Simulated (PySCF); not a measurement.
# Cl²⁺: excitation energies in aug-cc-pCVTZ-DK plus 1 even-tempered diffuse shell per l

Aim: the excitation energy of chlorine from differences of total energies, at each level of theory, and how far each lands from the tabulated value where there is one.

Program: PySCF 2.14.0. Level of theory: unrestricted determinants in a Gaussian basis, no spin-orbit coupling in the energies. These are calculated values, not measurements, unless marked.

**1. What is computed**

```
Element                                   : chlorine (Z = 17)
Basis                                     : aug-cc-pCVTZ-DK with one added diffuse shell each of s, p, d, f type (9s8p6d4f, 91 functions)
Hamiltonian                               : scalar relativity by spin-free X2C-1e
State 1                                   : Cl²⁺: [Ne] 3s1 3p4, high-spin 4P determinant (an excited configuration)
State 2                                   : Cl²⁺: [Ne] 3s2 3p2 4s1, high-spin 4P determinant (an excited configuration)
State 3                                   : Cl²⁺: [Ne] 3s2 3p2 4s1, 4s spin antiparallel (an excited configuration)
Needed too, but not shown                 : Cl²⁺ [Ne] 3s2 3p3 (4S)
Methods                                   : UHF, LDA, PBE, PBE0, r2SCAN, HSE06, PW91, CAM-B3LYP, B97-3, MP2
Core shells frozen in the correlated runs : valence: [Ne]; valence and next inner shell: 1s2; all electrons: nothing (for Cl²⁺)
```

Outer shells as boxes (Hund's rule):

Cl2+ [Ne] 3s1 3p4
```
[Ne] core
3s [↑ ]
3p [↑↓][↑ ][↑ ]
```

Cl2+ [Ne] 3s2 3p2 4s1
```
[Ne] core
3s [↑↓]
3p [↑ ][↑ ][  ]
4s [↑ ]
```

One driver process ran all states and methods and kept the integrals in memory. Each run is shown as a PySCF script that sums up its settings (the driver passes frozen orbitals as a list and adds second-order terms of double hybrids); the logs are those of the runs themselves. The driver starts from symmetry-adapted Hartree-Fock orbitals, holds the occupation by maximum overlap and uses a logarithmic radial grid for functionals, so a plain start would take other cycles.

The integrals over 91 functions and the set-up took 1.1 s of CPU time.

**2. Cl²⁺ [Ne] 3s1 3p4, method by method**

#### UHF

input.py

```python
from pyscf import gto, scf, dft, mp, cc
import basis_set_exchange as bse
mol = gto.M(atom="Cl 0 0 0", charge=2, spin=3, symmetry="D2h",
            basis=gto.basis.parse(bse.get_basis("aug-cc-pCVTZ-DK", elements=["Cl"], fmt="nwchem", augment_diffuse=1)),
            nucmod="G")
mf = scf.UHF(mol).sfx2c1e()
mf.irrep_nelec = {'Ag': (3, 2), 'B1u': (2, 1), 'B2u': (2, 2), 'B3u': (2, 1)}
mf.kernel()
```

The program printed:

```text
damping factor = 0
level_shift factor = 0
DIIS = <class 'pyscf.scf.diis.CDIIS'>
diis_start_cycle = 1
diis_space = 10
diis_damp = 0
SCF conv_tol = 1e-09
SCF conv_tol_grad = None
number electrons alpha = 9  beta = 6
cycle= 1 E= -459.154746003014  delta_E= -0.00354  |g|= 0.0201  |ddm|= 0.0527
cycle= 2 E= -459.154968593602  delta_E= -0.000223  |g|= 0.00595  |ddm|= 0.0143
cycle= 3 E= -459.154991189209  delta_E= -2.26e-05  |g|= 0.000388  |ddm|= 0.00692
cycle= 4 E= -459.154991304284  delta_E= -1.15e-07  |g|= 7.9e-05  |ddm|= 0.000762
cycle= 5 E= -459.154991309288  delta_E= -5e-09  |g|= 1.78e-05  |ddm|= 0.000176
cycle= 6 E= -459.1549913095  delta_E= -2.12e-10  |g|= 2.19e-06  |ddm|= 3.93e-05
converged SCF energy = -459.1549913095  <S^2> = 3.7548992  2S+1 = 4.0024488
```

CPU time 8 s on a shared host, the integrals not counted.

Orbital energies by shell (radii are means over both spins):

```tsv
shell	electrons	mean orbital energy (eV)	spread (eV)	rms radius (bohr)
1s α	1	-2894.5	0	0.105
1s β	1	-2892.9	0	0.105
2s α	1	-320.03	0	0.479
2s β	1	-317.87	0	0.479
2p α	3	-249.59	0.738	0.450
2p β	3	-247.53	0.714	0.450
3s α	1	-58.704	0	1.53
3p α	3	-40.478	2.086	1.73
3p β	1	-33.558	0	1.73
```

⟨S²⟩ = 3.755, ⟨L²⟩ = 2.01.

Spin-orbit constants on these orbitals (cm⁻¹; bare nucleus, screened nucleus, mean field): 3p 916.2, 808.4, 752.2. To first order in LS coupling the lowest level has J = 5/2 and lies 0.0466 eV below the centre of the term.

#### LDA

input.py differs from the last one in:

```diff
@@ -5,3 +5,3 @@
             nucmod="G")
-mf = scf.UHF(mol).sfx2c1e()
+mf = dft.UKS(mol, xc="LDA,VWN").sfx2c1e()
 mf.irrep_nelec = {'Ag': (3, 2), 'B1u': (2, 1), 'B2u': (2, 2), 'B3u': (2, 1)}
```

The program printed:

```text
damping factor = 0
level_shift factor = 0
DIIS = <class 'pyscf.scf.diis.CDIIS'>
diis_start_cycle = 1
diis_space = 10
diis_damp = 0
SCF conv_tol = 1e-09
SCF conv_tol_grad = None
number electrons alpha = 9  beta = 6
XC functionals = LDA,VWN
    P. A. M. Dirac.,  Math. Proc. Cambridge Philos. Soc. 26, 376 (1930)
    F. Bloch.,  Z. Phys. 57, 545 (1929)
    S. H. Vosko, L. Wilk, and M. Nusair.,  Can. J. Phys. 58, 1200 (1980)
cycle= 1 E= -458.23335772856  delta_E= -0.0203  |g|= 0.0401  |ddm|= 0.304
cycle= 2 E= -458.233467852477  delta_E= -0.00011  |g|= 0.00984  |ddm|= 0.0274
cycle= 3 E= -458.233472756695  delta_E= -4.9e-06  |g|= 0.000489  |ddm|= 0.00362
cycle= 4 E= -458.233472780961  delta_E= -2.43e-08  |g|= 0.000122  |ddm|= 0.000354
cycle= 5 E= -458.233472783795  delta_E= -2.83e-09  |g|= 1.42e-05  |ddm|= 0.000117
cycle= 6 E= -458.233472783838  delta_E= -4.27e-11  |g|= 5.74e-07  |ddm|= 1.25e-05
converged SCF energy = -458.233472783838  <S^2> = 3.7514075  2S+1 = 4.0007037
```

It used 0.71 s of CPU time after the integrals (shared host).

#### PBE

input.py differs from the last one in:

```diff
@@ -5,3 +5,3 @@
             nucmod="G")
-mf = dft.UKS(mol, xc="LDA,VWN").sfx2c1e()
+mf = dft.UKS(mol, xc="PBE").sfx2c1e()
 mf.irrep_nelec = {'Ag': (3, 2), 'B1u': (2, 1), 'B2u': (2, 2), 'B3u': (2, 1)}
```

The program printed:

```text
damping factor = 0
level_shift factor = 0
DIIS = <class 'pyscf.scf.diis.CDIIS'>
diis_start_cycle = 1
diis_space = 10
diis_damp = 0
SCF conv_tol = 1e-09
SCF conv_tol_grad = None
number electrons alpha = 9  beta = 6
XC functionals = PBE
    J. P. Perdew, K. Burke, and M. Ernzerhof.,  Phys. Rev. Lett. 77, 3865 (1996)
    J. P. Perdew, K. Burke, and M. Ernzerhof.,  Phys. Rev. Lett. 78, 1396 (1997)
    J. P. Perdew, K. Burke, and M. Ernzerhof.,  Phys. Rev. Lett. 77, 3865 (1996)
    J. P. Perdew, K. Burke, and M. Ernzerhof.,  Phys. Rev. Lett. 78, 1396 (1997)
cycle= 1 E= -459.575134623065  delta_E= -0.0128  |g|= 0.0153  |ddm|= 0.24
cycle= 2 E= -459.57521164223  delta_E= -7.7e-05  |g|= 0.00325  |ddm|= 0.0255
cycle= 3 E= -459.575215561872  delta_E= -3.92e-06  |g|= 0.00144  |ddm|= 0.00512
cycle= 4 E= -459.575215858185  delta_E= -2.96e-07  |g|= 0.000119  |ddm|= 0.000946
cycle= 5 E= -459.575215860177  delta_E= -1.99e-09  |g|= 6.9e-06  |ddm|= 8.96e-05
cycle= 6 E= -459.575215860189  delta_E= -1.18e-11  |g|= 3.84e-07  |ddm|= 6.88e-06
converged SCF energy = -459.575215860189  <S^2> = 3.7516485  2S+1 = 4.0008241
```

CPU time 0.77 s on a shared host, the integrals not counted.

#### PBE0

input.py differs from the last one in:

```diff
@@ -5,3 +5,3 @@
             nucmod="G")
-mf = dft.UKS(mol, xc="PBE").sfx2c1e()
+mf = dft.UKS(mol, xc="PBE0").sfx2c1e()
 mf.irrep_nelec = {'Ag': (3, 2), 'B1u': (2, 1), 'B2u': (2, 2), 'B3u': (2, 1)}
```

The program printed:

```text
damping factor = 0
level_shift factor = 0
DIIS = <class 'pyscf.scf.diis.CDIIS'>
diis_start_cycle = 1
diis_space = 10
diis_damp = 0
SCF conv_tol = 1e-09
SCF conv_tol_grad = None
number electrons alpha = 9  beta = 6
XC functionals = PBE0
    C. Adamo and V. Barone.,  J. Chem. Phys. 110, 6158 (1999)
    M. Ernzerhof and G. E. Scuseria.,  J. Chem. Phys. 110, 5029 (1999)
cycle= 1 E= -459.603984068873  delta_E= -0.00855  |g|= 0.0139  |ddm|= 0.18
cycle= 2 E= -459.604062937271  delta_E= -7.89e-05  |g|= 0.00227  |ddm|= 0.0197
cycle= 3 E= -459.604065316738  delta_E= -2.38e-06  |g|= 0.000863  |ddm|= 0.00335
cycle= 4 E= -459.604065424125  delta_E= -1.07e-07  |g|= 9.81e-05  |ddm|= 0.000591
cycle= 5 E= -459.604065427016  delta_E= -2.89e-09  |g|= 8.17e-06  |ddm|= 0.000124
cycle= 6 E= -459.604065427043  delta_E= -2.72e-11  |g|= 7.05e-07  |ddm|= 1.12e-05
converged SCF energy = -459.604065427043  <S^2> = 3.7518781  2S+1 = 4.0009389
```

It used 1.4 s of CPU time after the integrals (shared host).

#### r2SCAN

input.py differs from the last one in:

```diff
@@ -5,3 +5,3 @@
             nucmod="G")
-mf = dft.UKS(mol, xc="PBE0").sfx2c1e()
+mf = dft.UKS(mol, xc="R2SCAN").sfx2c1e()
 mf.irrep_nelec = {'Ag': (3, 2), 'B1u': (2, 1), 'B2u': (2, 2), 'B3u': (2, 1)}
```

The program printed:

```text
damping factor = 0
level_shift factor = 0
DIIS = <class 'pyscf.scf.diis.CDIIS'>
diis_start_cycle = 1
diis_space = 10
diis_damp = 0
SCF conv_tol = 1e-09
SCF conv_tol_grad = None
number electrons alpha = 9  beta = 6
XC functionals = R2SCAN
    J. W. Furness, A. D. Kaplan, J. Ning, J. P. Perdew, and J. Sun.,  J. Phys. Chem. Lett. 11, 8208-8215 (2020)
    J. W. Furness, A. D. Kaplan, J. Ning, J. P. Perdew, and J. Sun.,  J. Phys. Chem. Lett. 11, 9248-9248 (2020)
    J. W. Furness, A. D. Kaplan, J. Ning, J. P. Perdew, and J. Sun.,  J. Phys. Chem. Lett. 11, 8208-8215 (2020)
    J. W. Furness, A. D. Kaplan, J. Ning, J. P. Perdew, and J. Sun.,  J. Phys. Chem. Lett. 11, 9248-9248 (2020)
cycle= 1 E= -459.736698978596  delta_E= -0.00804  |g|= 0.0136  |ddm|= 0.166
cycle= 2 E= -459.736762801048  delta_E= -6.38e-05  |g|= 0.00225  |ddm|= 0.0249
cycle= 3 E= -459.73676481709  delta_E= -2.02e-06  |g|= 0.000873  |ddm|= 0.00427
cycle= 4 E= -459.73676492684  delta_E= -1.1e-07  |g|= 9.37e-05  |ddm|= 0.000804
cycle= 5 E= -459.736764930828  delta_E= -3.99e-09  |g|= 1.11e-05  |ddm|= 0.00022
cycle= 6 E= -459.736764930884  delta_E= -5.57e-11  |g|= 1.47e-06  |ddm|= 1.75e-05
converged SCF energy = -459.736764930884  <S^2> = 3.7532296  2S+1 = 4.0016145
```

It used 1.7 s of CPU time after the integrals (shared host).

#### HSE06

input.py differs from the last one in:

```diff
@@ -5,3 +5,3 @@
             nucmod="G")
-mf = dft.UKS(mol, xc="R2SCAN").sfx2c1e()
+mf = dft.UKS(mol, xc="HSE06").sfx2c1e()
 mf.irrep_nelec = {'Ag': (3, 2), 'B1u': (2, 1), 'B2u': (2, 2), 'B3u': (2, 1)}
```

The program printed:

```text
damping factor = 0
level_shift factor = 0
DIIS = <class 'pyscf.scf.diis.CDIIS'>
diis_start_cycle = 1
diis_space = 10
diis_damp = 0
SCF conv_tol = 1e-09
SCF conv_tol_grad = None
number electrons alpha = 9  beta = 6
XC functionals = HSE06
    J. Heyd, G. E. Scuseria, and M. Ernzerhof.,  J. Chem. Phys. 118, 8207 (2003)
    J. Heyd, G. E. Scuseria, and M. Ernzerhof.,  J. Chem. Phys. 124, 219906 (2006)
    A. V. Krukau, O. A. Vydrov, A. F. Izmaylov, and G. E. Scuseria.,  J. Chem. Phys. 125, 224106 (2006)
cycle= 1 E= -459.623160172193  delta_E= -0.0087  |g|= 0.0139  |ddm|= 0.183
cycle= 2 E= -459.623231776154  delta_E= -7.16e-05  |g|= 0.00217  |ddm|= 0.0198
cycle= 3 E= -459.623233742502  delta_E= -1.97e-06  |g|= 0.000895  |ddm|= 0.0031
cycle= 4 E= -459.623233868318  delta_E= -1.26e-07  |g|= 0.000114  |ddm|= 0.000638
cycle= 5 E= -459.623233870978  delta_E= -2.66e-09  |g|= 6.29e-06  |ddm|= 0.000112
cycle= 6 E= -459.623233870995  delta_E= -1.69e-11  |g|= 4.98e-07  |ddm|= 9.55e-06
converged SCF energy = -459.623233870995  <S^2> = 3.751837  2S+1 = 4.0009184
```

It used 2.6 s of CPU time after the integrals (shared host).

#### PW91

input.py differs from the last one in:

```diff
@@ -5,3 +5,3 @@
             nucmod="G")
-mf = dft.UKS(mol, xc="HSE06").sfx2c1e()
+mf = dft.UKS(mol, xc="PW91,PW91").sfx2c1e()
 mf.irrep_nelec = {'Ag': (3, 2), 'B1u': (2, 1), 'B2u': (2, 2), 'B3u': (2, 1)}
```

The program printed:

```text
damping factor = 0
level_shift factor = 0
DIIS = <class 'pyscf.scf.diis.CDIIS'>
diis_start_cycle = 1
diis_space = 10
diis_damp = 0
SCF conv_tol = 1e-09
SCF conv_tol_grad = None
number electrons alpha = 9  beta = 6
XC functionals = PW91,PW91
    J. P. Perdew. In P. Ziesche and H. Eschrig, editors, Proceedings of the 75. WE-Heraeus-Seminar and 21st Annual International Symposium on Electronic Structure of Solids, 11. Berlin, 1991. Akademie Verlag.
    J. P. Perdew, J. A. Chevary, S. H. Vosko, K. A. Jackson, M. R. Pederson, D. J. Singh, and C. Fiolhais.,  Phys. Rev. B 46, 6671 (1992)
    J. P. Perdew, J. A. Chevary, S. H. Vosko, K. A. Jackson, M. R. Pederson, D. J. Singh, and C. Fiolhais.,  Phys. Rev. B 48, 4978 (1993)
    J. P. Perdew. In P. Ziesche and H. Eschrig, editors, Proceedings of the 75. WE-Heraeus-Seminar and 21st Annual International Symposium on Electronic Structure of Solids, 11. Berlin, 1991. Akademie Verlag.
    J. P. Perdew, J. A. Chevary, S. H. Vosko, K. A. Jackson, M. R. Pederson, D. J. Singh, and C. Fiolhais.,  Phys. Rev. B 46, 6671 (1992)
    J. P. Perdew, J. A. Chevary, S. H. Vosko, K. A. Jackson, M. R. Pederson, D. J. Singh, and C. Fiolhais.,  Phys. Rev. B 48, 4978 (1993)
cycle= 1 E= -459.747577627979  delta_E= -0.0137  |g|= 0.0158  |ddm|= 0.258
cycle= 2 E= -459.747666527079  delta_E= -8.89e-05  |g|= 0.00641  |ddm|= 0.0275
cycle= 3 E= -459.74767554145  delta_E= -9.01e-06  |g|= 0.00151  |ddm|= 0.0062
cycle= 4 E= -459.747675710826  delta_E= -1.69e-07  |g|= 0.000135  |ddm|= 0.000613
cycle= 5 E= -459.747675718008  delta_E= -7.18e-09  |g|= 9.77e-06  |ddm|= 0.000186
cycle= 6 E= -459.74767571803  delta_E= -2.21e-11  |g|= 4.1e-07  |ddm|= 9.03e-06
converged SCF energy = -459.74767571803  <S^2> = 3.7516522  2S+1 = 4.000826
```

CPU time 1 s on a shared host, the integrals not counted.

#### CAM-B3LYP

input.py differs from the last one in:

```diff
@@ -5,3 +5,3 @@
             nucmod="G")
-mf = dft.UKS(mol, xc="PW91,PW91").sfx2c1e()
+mf = dft.UKS(mol, xc="CAMB3LYP").sfx2c1e()
 mf.irrep_nelec = {'Ag': (3, 2), 'B1u': (2, 1), 'B2u': (2, 2), 'B3u': (2, 1)}
```

The program printed:

```text
damping factor = 0
level_shift factor = 0
DIIS = <class 'pyscf.scf.diis.CDIIS'>
diis_start_cycle = 1
diis_space = 10
diis_damp = 0
SCF conv_tol = 1e-09
SCF conv_tol_grad = None
number electrons alpha = 9  beta = 6
XC functionals = CAMB3LYP
    T. Yanai, D. P. Tew, and N. C. Handy.,  Chem. Phys. Lett. 393, 51 (2004)
cycle= 1 E= -459.761869312061  delta_E= -0.0111  |g|= 0.0163  |ddm|= 0.245
cycle= 2 E= -459.761975114651  delta_E= -0.000106  |g|= 0.004  |ddm|= 0.0252
cycle= 3 E= -459.761980024662  delta_E= -4.91e-06  |g|= 0.00131  |ddm|= 0.00536
cycle= 4 E= -459.761980356639  delta_E= -3.32e-07  |g|= 0.000103  |ddm|= 0.00128
cycle= 5 E= -459.761980364853  delta_E= -8.21e-09  |g|= 1.33e-05  |ddm|= 0.000255
cycle= 6 E= -459.761980364914  delta_E= -6.11e-11  |g|= 1.5e-06  |ddm|= 1.58e-05
converged SCF energy = -459.761980364914  <S^2> = 3.7516003  2S+1 = 4.0008001
```

CPU time 2.8 s on a shared host, the integrals not counted.

#### B97-3

input.py differs from the last one in:

```diff
@@ -5,3 +5,3 @@
             nucmod="G")
-mf = dft.UKS(mol, xc="CAMB3LYP").sfx2c1e()
+mf = dft.UKS(mol, xc="HYB_GGA_XC_B97_3").sfx2c1e()
 mf.irrep_nelec = {'Ag': (3, 2), 'B1u': (2, 1), 'B2u': (2, 2), 'B3u': (2, 1)}
```

The program printed:

```text
damping factor = 0
level_shift factor = 0
DIIS = <class 'pyscf.scf.diis.CDIIS'>
diis_start_cycle = 1
diis_space = 10
diis_damp = 0
SCF conv_tol = 1e-09
SCF conv_tol_grad = None
number electrons alpha = 9  beta = 6
XC functionals = HYB_GGA_XC_B97_3
    T. W. Keal and D. J. Tozer.,  J. Chem. Phys. 123, 121103 (2005)
cycle= 1 E= -459.68465730169  delta_E= -0.00755  |g|= 0.0127  |ddm|= 0.162
cycle= 2 E= -459.684715440682  delta_E= -5.81e-05  |g|= 0.0021  |ddm|= 0.0168
cycle= 3 E= -459.684717100276  delta_E= -1.66e-06  |g|= 0.000838  |ddm|= 0.00264
cycle= 4 E= -459.684717192741  delta_E= -9.25e-08  |g|= 8.44e-05  |ddm|= 0.000578
cycle= 5 E= -459.684717194846  delta_E= -2.11e-09  |g|= 6.22e-06  |ddm|= 0.000111
cycle= 6 E= -459.684717194859  delta_E= -1.28e-11  |g|= 4.34e-07  |ddm|= 9.66e-06
converged SCF energy = -459.684717194859  <S^2> = 3.7520658  2S+1 = 4.0010328
```

CPU time 1.6 s on a shared host, the integrals not counted.

**3. Cl²⁺ [Ne] 3s1 3p4, continued**

#### MP2 (valence)

input.py: that of step 2 with these lines changed.

```diff
@@ -5,4 +5,5 @@
             nucmod="G")
-mf = dft.UKS(mol, xc="HYB_GGA_XC_B97_3").sfx2c1e()
+mf = scf.UHF(mol).sfx2c1e()
 mf.irrep_nelec = {'Ag': (3, 2), 'B1u': (2, 1), 'B2u': (2, 2), 'B3u': (2, 1)}
 mf.kernel()
+mp.UMP2(mf, frozen=5).kernel()
```

This step left no log, only its results.

CPU time 0.67 s on a shared host, the integrals not counted.

With 5 electrons correlated, the MP2 correlation energy is -0.10018 hartree (-0.02630 same spin, -0.07388 opposite spin); the SCS form gives -0.09742. Largest pairs of shells: 3p-3p -0.0888, 3s-3p -0.0114, 3s-3s 0.0000.

#### MP2 (valence and next inner shell)

input.py differs from the last one in:

```diff
@@ -8,2 +8,2 @@
 mf.kernel()
-mp.UMP2(mf, frozen=5).kernel()
+mp.UMP2(mf, frozen=1).kernel()
```

No log was kept for this step.

It used 0.9 s of CPU time after the integrals (shared host).

With 13 electrons correlated, the MP2 correlation energy is -0.39840 hartree (-0.10955 same spin, -0.28885 opposite spin); the SCS form gives -0.38314. Largest pairs of shells: 2p-2p -0.1820, 3p-3p -0.0888, 2s-2p -0.0556, 2p-3p -0.0364, 3s-3p -0.0114.

#### MP2 (all electrons)

input.py differs from the last one in:

```diff
@@ -8,2 +8,2 @@
 mf.kernel()
-mp.UMP2(mf, frozen=1).kernel()
+mp.UMP2(mf, frozen=0).kernel()
```

This step left no log, only its results.

CPU time 1 s on a shared host, the integrals not counted.

With 15 electrons correlated, the MP2 correlation energy is -0.43536 hartree (-0.12004 same spin, -0.31532 opposite spin); the SCS form gives -0.41840. Largest pairs of shells: 2p-2p -0.1820, 3p-3p -0.0888, 2s-2p -0.0556, 2p-3p -0.0364, 1s-2p -0.0192.

Radial density 4πr²ρ of Cl²⁺ at UHF:

```tsv
r (bohr)	density	spin density
0.00190	0.165	0.001
0.00319	0.426	0.002
0.00537	1.08	0.005
0.00903	2.60	0.011
0.0152	5.82	0.025
0.0255	11.4	0.048
0.0430	17.7	0.074
0.0723	19.2	0.089
0.122	14.3	0.169
0.204	15.3	0.473
0.344	19.1	0.439
0.579	8.56	-0.006
0.973	3.39	1.738
1.64	3.17	1.928
2.75	0.503	0.230
4.63	0.00730	0.000
7.79	1.10e-05	0.000
```

[end of part 1 of 3]
